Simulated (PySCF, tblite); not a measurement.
**C5H5BrClF: geometry, infrared bands and NMR shifts**

Aim: predict the infrared bands and NMR shifts of C5H5BrClF (`F[C@@H]1CC=C1[C@@H](Cl)Br`).

Computed with tblite 0.8.0 and PySCF 2.14.0, with density-fitted response routines of our own, on a single molecule in the gas phase. Atoms are numbered from 0 throughout.

### Step 1. Starting geometry

13 atoms, charge 0, multiplicity 1; geometry from: force field or distance geometry start.

Bonds of the start (Å): F0–C1 1.39, C1–C2 1.51, C2–C3 1.47, C3–C4 1.30, C4–C5 1.51, C5–Cl6 1.77, C5–Br7 1.93, C4–C1 1.47, C1–H8 1.11, C2–H9 1.12, C2–H10 1.10, C3–H11 1.12, C5–H12 1.09.

### Step 2. Geometry optimisation with GFN2-xTB

Job settings and geometry (Å):

```
{"job": {"kind": "relax", "xc": "GFN2-xTB", "basis": "xTB"}, "charge": 0, "multiplicity": 1}
F      1.067100     1.262000    -1.454400
C      0.723700     0.876000    -0.165200
C      1.663600    -0.223500     0.274800
C      0.440800    -1.039600     0.293000
C     -0.369200    -0.094400    -0.064400
C     -1.848100     0.032200    -0.333400
Cl    -2.545400    -1.565300    -0.023900
Br    -2.624300     1.281800     0.919700
H      0.673000     1.745000     0.528100
H      2.055000     0.034800     1.287500
H      2.429600    -0.520900    -0.460100
H      0.296900    -2.117300     0.560200
H     -1.967200     0.329600    -1.379600
```

Command:

```bash
$ OMP_NUM_THREADS=1 python probes_run.py task.json out
```

This one command runs all jobs of the session in turn.

**Question.** This job is followed by: GFN2-xTB harmonic vibrations, gas phase; GIAO PBE0/pcSseg-1 NMR shielding, non-relativistic, gas phase. Predict these results of the whole session: strongest single infrared mode (GFN2-xTB); zero-point energy (GFN2-xTB); 13C shifts against TMS (PBE0/pcSseg-1); 1H shifts against TMS (PBE0/pcSseg-1); 19F shifts against CFCl3 (PBE0/pcSseg-1); 35Cl shifts against HCl (PBE0/pcSseg-1); 79Br shifts against HBr (PBE0/pcSseg-1); surface potential, least and greatest.

**Answer**, as computed:

| quantity | value |
| --- | --- |
| strongest single infrared mode (GFN2-xTB) | 1130 cm⁻¹, 85 km/mol |
| zero-point energy (GFN2-xTB) | 53.6 kcal/mol |
| 13C shifts against TMS (PBE0/pcSseg-1) | 156.7, 147.4, 88.8, 78.3, 38.1 ppm |
| 1H shifts against TMS (PBE0/pcSseg-1) | 6.94, 6.58, 5.64, 2.75, 2.70 ppm |
| 19F shifts against CFCl3 (PBE0/pcSseg-1) | -208.7 ppm |
| 35Cl shifts against HCl (PBE0/pcSseg-1) | 245 ppm |
| 79Br shifts against HBr (PBE0/pcSseg-1) | 888 ppm |
| surface potential, least and greatest | -0.82 V and 1.22 V |

**Reading.** The optimisation took 75 steps and gained 0.431 eV; among the close pairs (by a distance rule), C5–Br7 changed most, from 1.932 to 1.991 Å. No mode is imaginary among the 33: a minimum at this level. The strongest single mode, at 1130 cm⁻¹, moves mainly H12. GFN2-xTB is a fitted tight-binding method: band positions and strengths are rough. Its intensities can rank the bands wrongly. C5 stands next to heavy halogen, whose spin-orbit shielding this run leaves out, so the computed shift lies too far downfield, most of all for carbon beside Br or I. H11 (hydrogen on an alkene CH) lies farthest downfield among hydrogen, at 6.94 ppm; attached to an sp2 carbon and in the plane of the double bond. At PBE0/pcSseg-1: The widest tensor belongs to Br7: span 1956 ppm, with a paramagnetic part of -1387 ppm. By nearest atom (PBE0/pcSseg-1), the HOMO sits on Br7 29 %; C3, C4 about 25 % each and the LUMO on Br7 33 %; C3, C5 about 19 % each. Spin-orbit coupling is left out, which matters for shieldings and couplings at and beside the heavy atoms.

Wall time with 13 atoms in the input: PBE0/pcSseg-1 NMR shielding in PySCF, 38 s, on one thread of Arm Neoverse V1. Time covers all that its run computed. The hosts were shared with other jobs.
